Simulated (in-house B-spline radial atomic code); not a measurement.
# Es¹³⁺: excited configurations in jj coupling

How much energy does it take to promote electrons of Es¹³⁺ to other shells? Each configuration is solved by itself and compared with the reference.

Method: Dirac-Hartree-Fock, average of configuration, Fermi nucleus, basis-set limit. Code: in-house B-spline radial atomic code version 1.

### 1 The atom as given

```
element       : einsteinium (Z = 99)
charge        : +13
electrons     : 86
configuration : 1s2 2s2 2p6 3s2 3p6 3d10 4s2 4p6 4d10 4f14 5s2 5p6 5d10 5f-4 6s2 6p-2
Hamiltonian   : Dirac-Coulomb
nucleus       : Fermi, rms radius 5.850 fm
```

In configurations, a minus sign after the shell means j = l − 1/2 and a plus sign j = l + 1/2; the count of electrons follows.

Settings of the run:

```ini
Z = 99
electrons = 86.0
configuration = 1s2 2s2 2p6 3s2 3p6 3d10 4s2 4p6 4d10 4f14 5s2 5p6 5d10 5f-4 6s2 6p-2
hamiltonian = dirac
method = hf
spin_polarised = False
nucleus = fermi
rms_radius = 5.850476623640732
mass_number = 252
atomic_mass = 252.082979173
speed_of_light = 137.035999084
```

From the earlier run of the reference: total energy -33907.154176 hartree. Levels, eight at most:

```csv
orbital,occupation,energy (eV),<r> (bohr)
5s1/2,2,-692.71,0.5779
5p1/2,2,-611.73,0.5950
5p3/2,4,-514.03,0.6677
5d3/2,4,-392.90,0.7212
5d5/2,6,-370.93,0.7414
6s1/2,2,-271.21,1.131
6p1/2,2,-242.54,1.194
5f5/2,4,-236.06,0.8799
```

### 2 1s2 2s2 2p6 3s2 3p6 3d10 4s2 4p6 4d10 4f14 5s2 5p6 5d-3 5d+6 5f-4 6s2 6p+3

Changes to the settings of step 1:

```diff
@@ -2,3 +2,3 @@
 electrons = 86.0
-configuration = 1s2 2s2 2p6 3s2 3p6 3d10 4s2 4p6 4d10 4f14 5s2 5p6 5d10 5f-4 6s2 6p-2
+configuration = 1s2 2s2 2p6 3s2 3p6 3d10 4s2 4p6 4d10 4f14 5s2 5p6 5d-3 5d+6 5f-4 6s2 6p+3
 hamiltonian = dirac
```

Main fields of the result record, rounded:

```text
{
  "status": "converged",
  "scf [iteration, energy, orbital gradient]": [
    [1, -33859.6900665, 2.4],
    [2, -33893.629804, 0.664],
    [3, -33898.4730099, 0.192],
    [4, -33898.8864048, 0.0705],
    [5, -33898.9342265, 0.0228],
    [6, -33898.9390679, 0.00641],
    [7, -33898.9393752, 0.000265],
    [8, -33898.9393756, 2.47e-05],
    [9, -33898.9393756, 9.73e-07]
  ],
  "energy [hartree]": {"total": -33898.9393756, "kinetic": 43306.3812679, "nuclear": -88382.9793176, "coulomb": 11699.0082553, "exact_exchange": -521.349581206},
  "breit [hartree]": {"gaunt": 55.09827, "retardation": -5.754186, "frequency_dependence": -1.439168},
  "qed [hartree]": {"self_energy": 47.00812, "uehling": -13.21338, "wichmann_kroll": 0.7600577},
  "recoil [hartree]": 0.04034026,
  "total_with_corrections [hartree]": -33816.4393181,
  "orbitals [hartree, bohr; first row names the columns]": [
    ["name", "occ", "eps", "<r>"],
    ["1s1/2", 2.0, -5134.8801, 0.012201],
    ["2s1/2", 2.0, -1001.9852, 0.050299],
    ["2p1/2", 2.0, -968.15513, 0.040311],
    ["2p3/2", 4.0, -764.06239, 0.051506],
    ["3s1/2", 2.0, -269.21303, 0.13136],
    ["3p1/2", 2.0, -253.75771, 0.12295],
    ["3p3/2", 4.0, -205.37466, 0.14288],
    ["3d3/2", 4.0, -181.49748, 0.12287],
    ["3d5/2", 6.0, -172.16221, 0.1286],
    ["4s1/2", 2.0, -80.129891, 0.28347],
    ["4p1/2", 2.0, -72.929219, 0.28081],
    ["4p3/2", 4.0, -59.699647, 0.3177],
    ["4d3/2", 4.0, -48.372559, 0.31225],
    ["4d5/2", 6.0, -46.006711, 0.32256],
    ["4f5/2", 6.0, -31.132553, 0.30596],
    ["4f7/2", 8.0, -30.423882, 0.31144],
    ["5s1/2", 2.0, -25.912573, 0.57574],
    ["5p1/2", 2.0, -22.802989, 0.5938],
    ["5p3/2", 4.0, -19.333091, 0.66358],
    ["5d3/2", 3.0, -14.813932, 0.71326],
    ["5d5/2", 6.0, -14.037545, 0.73616],
    ["5f5/2", 4.0, -8.9313711, 0.8635],
    ["6s1/2", 2.0, -10.21312, 1.1239],
    ["6p3/2", 3.0, -8.1236464, 1.3078]
  ],
  "sum_r [bohr^k]": {"-1": 893.0265, "1": 33.84103, "2": 24.69431},
  "energy_minus_base [hartree]": 8.2148008,
  "energy_minus_base_with_corrections [hartree]": 8.19101247
}
```

Run time: 1.3 s. Hardware: 1 thread, shared host.

energy_minus_base is the energy less that of the reference run.

### 3 Run with 1s2 2s2 2p6 3s2 3p6 3d10 4s2 4p6 4d10 4f14 5s2 5p6 5d10 5f-2 5f+2 6s2 6p-2

Settings of the run:

```ini
Z = 99
electrons = 86.0
configuration = 1s2 2s2 2p6 3s2 3p6 3d10 4s2 4p6 4d10 4f14 5s2 5p6 5d10 5f-2 5f+2 6s2 6p-2
hamiltonian = dirac
method = hf
spin_polarised = False
nucleus = fermi
rms_radius = 5.850476623640732
mass_number = 252
atomic_mass = 252.082979173
speed_of_light = 137.035999084
```

From the record:

```text
{
  "status": "converged",
  "scf [iteration, energy, orbital gradient]": [
    [1, -33868.2715402, 2.32],
    [2, -33901.2202656, 0.59],
    [3, -33906.3797396, 0.196],
    [4, -33906.803695, 0.0694],
    [5, -33906.8491782, 0.0206],
    [6, -33906.8544661, 0.00672],
    [7, -33906.8548792, 0.00039],
    [8, -33906.8548802, 2.79e-05],
    [9, -33906.8548802, 9.4e-07]
  ],
  "energy [hartree]": {"total": -33906.8548802, "kinetic": 43319.5880381, "nuclear": -88445.2490954, "coulomb": 11741.5325568, "exact_exchange": -522.726379671},
  "breit [hartree]": {"gaunt": 55.11503, "retardation": -5.754177, "frequency_dependence": -1.433795},
  "qed [hartree]": {"self_energy": 47.0056, "uehling": -13.21463, "wichmann_kroll": 0.7601448},
  "recoil [hartree]": 0.04029803,
  "total_with_corrections [hartree]": -33824.3364133,
  "orbitals [hartree, bohr; first row names the columns]": [
    ["name", "occ", "eps", "<r>"],
    ["1s1/2", 2.0, -5134.2668, 0.012201],
    ["2s1/2", 2.0, -1001.3949, 0.050299],
    ["2p1/2", 2.0, -967.58674, 0.040311],
    ["2p3/2", 4.0, -763.46308, 0.051508],
    ["3s1/2", 2.0, -268.65348, 0.13137],
    ["3p1/2", 2.0, -253.20096, 0.12294],
    ["3p3/2", 4.0, -204.81917, 0.1429],
    ["3d3/2", 4.0, -180.9246, 0.12286],
    ["3d5/2", 6.0, -171.61797, 0.12862],
    ["4s1/2", 2.0, -79.5969, 0.28355],
    ["4p1/2", 2.0, -72.425865, 0.28076],
    ["4p3/2", 4.0, -59.164481, 0.31789],
    ["4d3/2", 4.0, -47.870065, 0.31196],
    ["4d5/2", 6.0, -45.483719, 0.32275],
    ["4f5/2", 6.0, -30.583032, 0.3064],
    ["4f7/2", 8.0, -29.923617, 0.31158],
    ["5s1/2", 2.0, -25.473138, 0.57778],
    ["5p1/2", 2.0, -22.442969, 0.59431],
    ["5p3/2", 4.0, -18.935682, 0.66784],
    ["5d3/2", 4.0, -14.322711, 0.72014],
    ["5d5/2", 6.0, -13.730375, 0.74155],
    ["5f5/2", 2.0, -8.6509157, 0.87999],
    ["5f7/2", 2.0, -8.5271595, 0.89008],
    ["6s1/2", 2.0, -9.9730958, 1.1304],
    ["6p1/2", 2.0, -8.8921117, 1.1956]
  ],
  "sum_r [bohr^k]": {"-1": 893.6555, "1": 33.20815, "2": 23.10396},
  "energy_minus_base [hartree]": 0.299296257,
  "energy_minus_base_with_corrections [hartree]": 0.29391728
}
```

Run time: 1.2 s. Hardware: 1 thread, shared host.

### 4 Configuration 1s2 2s2 2p6 3s2 3p6 3d10 4s2 4p6 4d10 4f14 5s2 5p6 5d10 5f+4 6s2 6p-1 6p+1

Settings of the run:

```ini
Z = 99
electrons = 86.0
configuration = 1s2 2s2 2p6 3s2 3p6 3d10 4s2 4p6 4d10 4f14 5s2 5p6 5d10 5f+4 6s2 6p-1 6p+1
hamiltonian = dirac
method = hf
spin_polarised = False
nucleus = fermi
rms_radius = 5.850476623640732
mass_number = 252
atomic_mass = 252.082979173
speed_of_light = 137.035999084
```

From the record:

```text
{
  "status": "converged",
  "scf [iteration, energy, orbital gradient]": [
    [1, -33867.0932572, 2.33],
    [2, -33900.0545181, 0.738],
    [3, -33905.3450909, 0.21],
    [4, -33905.7722723, 0.0678],
    [5, -33905.817246, 0.023],
    [6, -33905.8225112, 0.0065],
    [7, -33905.8228779, 0.000298],
    [8, -33905.8228782, 2.19e-05],
    [9, -33905.8228783, 6.2e-07]
  ],
  "energy [hartree]": {"total": -33905.8228782, "kinetic": 43315.410294, "nuclear": -88433.6055381, "coulomb": 11734.8618716, "exact_exchange": -522.489505831},
  "breit [hartree]": {"gaunt": 55.10177, "retardation": -5.754242, "frequency_dependence": -1.435734},
  "qed [hartree]": {"self_energy": 47.00574, "uehling": -13.21378, "wichmann_kroll": 0.7600877},
  "recoil [hartree]": 0.04031261,
  "total_with_corrections [hartree]": -33823.3187236,
  "orbitals [hartree, bohr; first row names the columns]": [
    ["name", "occ", "eps", "<r>"],
    ["1s1/2", 2.0, -5134.3705, 0.012201],
    ["2s1/2", 2.0, -1001.4832, 0.050299],
    ["2p1/2", 2.0, -967.66843, 0.040311],
    ["2p3/2", 4.0, -763.55376, 0.051507],
    ["3s1/2", 2.0, -268.73702, 0.13137],
    ["3p1/2", 2.0, -253.26294, 0.12294],
    ["3p3/2", 4.0, -204.91312, 0.1429],
    ["3d3/2", 4.0, -180.97932, 0.12285],
    ["3d5/2", 6.0, -171.72083, 0.12862],
    ["4s1/2", 2.0, -79.676584, 0.28353],
    ["4p1/2", 2.0, -72.487717, 0.28081],
    ["4p3/2", 4.0, -59.248806, 0.31786],
    ["4d3/2", 4.0, -47.935971, 0.31191],
    ["4d5/2", 6.0, -45.568682, 0.32276],
    ["4f5/2", 6.0, -30.623695, 0.3065],
    ["4f7/2", 8.0, -30.028098, 0.31146],
    ["5s1/2", 2.0, -25.547081, 0.57754],
    ["5p1/2", 2.0, -22.44011, 0.59455],
    ["5p3/2", 4.0, -19.043484, 0.6674],
    ["5d3/2", 4.0, -14.247303, 0.71752],
    ["5d5/2", 6.0, -13.884246, 0.74151],
    ["5f7/2", 4.0, -8.6128422, 0.88781],
    ["6s1/2", 2.0, -9.9995281, 1.1304],
    ["6p1/2", 1.0, -8.9405961, 1.1943],
    ["6p3/2", 1.0, -8.0157372, 1.3198]
  ],
  "sum_r [bohr^k]": {"-1": 893.5379, "1": 33.32916, "2": 23.44188},
  "energy_minus_base [hartree]": 1.33129819,
  "energy_minus_base_with_corrections [hartree]": 1.31160699
}
```

It took 1.3 s on 1 thread, shared host.

### 5 All configurations in order

| net move | configuration | energy above the reference (eV) | with Breit, QED, recoil (eV) | largest <r> (bohr) |
| --- | --- | --- | --- | --- |
| 2×5f5/2 → 2×5f7/2 | 1s2 2s2 2p6 3s2 3p6 3d10 4s2 4p6 4d10 4f14 5s2 5p6 5d10 5f-2 5f+2 6s2 6p-2 | 8.144 | 7.998 | 1.20 |
| 4×5f5/2, 6p1/2 → 4×5f7/2, 6p3/2 | 1s2 2s2 2p6 3s2 3p6 3d10 4s2 4p6 4d10 4f14 5s2 5p6 5d10 5f+4 6s2 6p-1 6p+1 | 36.226 | 35.691 | 1.32 |
| 5d3/2, 2×6p1/2 → 3×6p3/2 | 1s2 2s2 2p6 3s2 3p6 3d10 4s2 4p6 4d10 4f14 5s2 5p6 5d-3 5d+6 5f-4 6s2 6p+3 | 223.54 | 222.89 | 1.31 |

What this shows: The lowest of them is 2×5f5/2 → 2×5f7/2 at 8.144 eV and the highest 5d3/2, 2×6p1/2 → 3×6p3/2 at 223.54 eV. These are averages over configurations, without correlation, not spectroscopic levels.
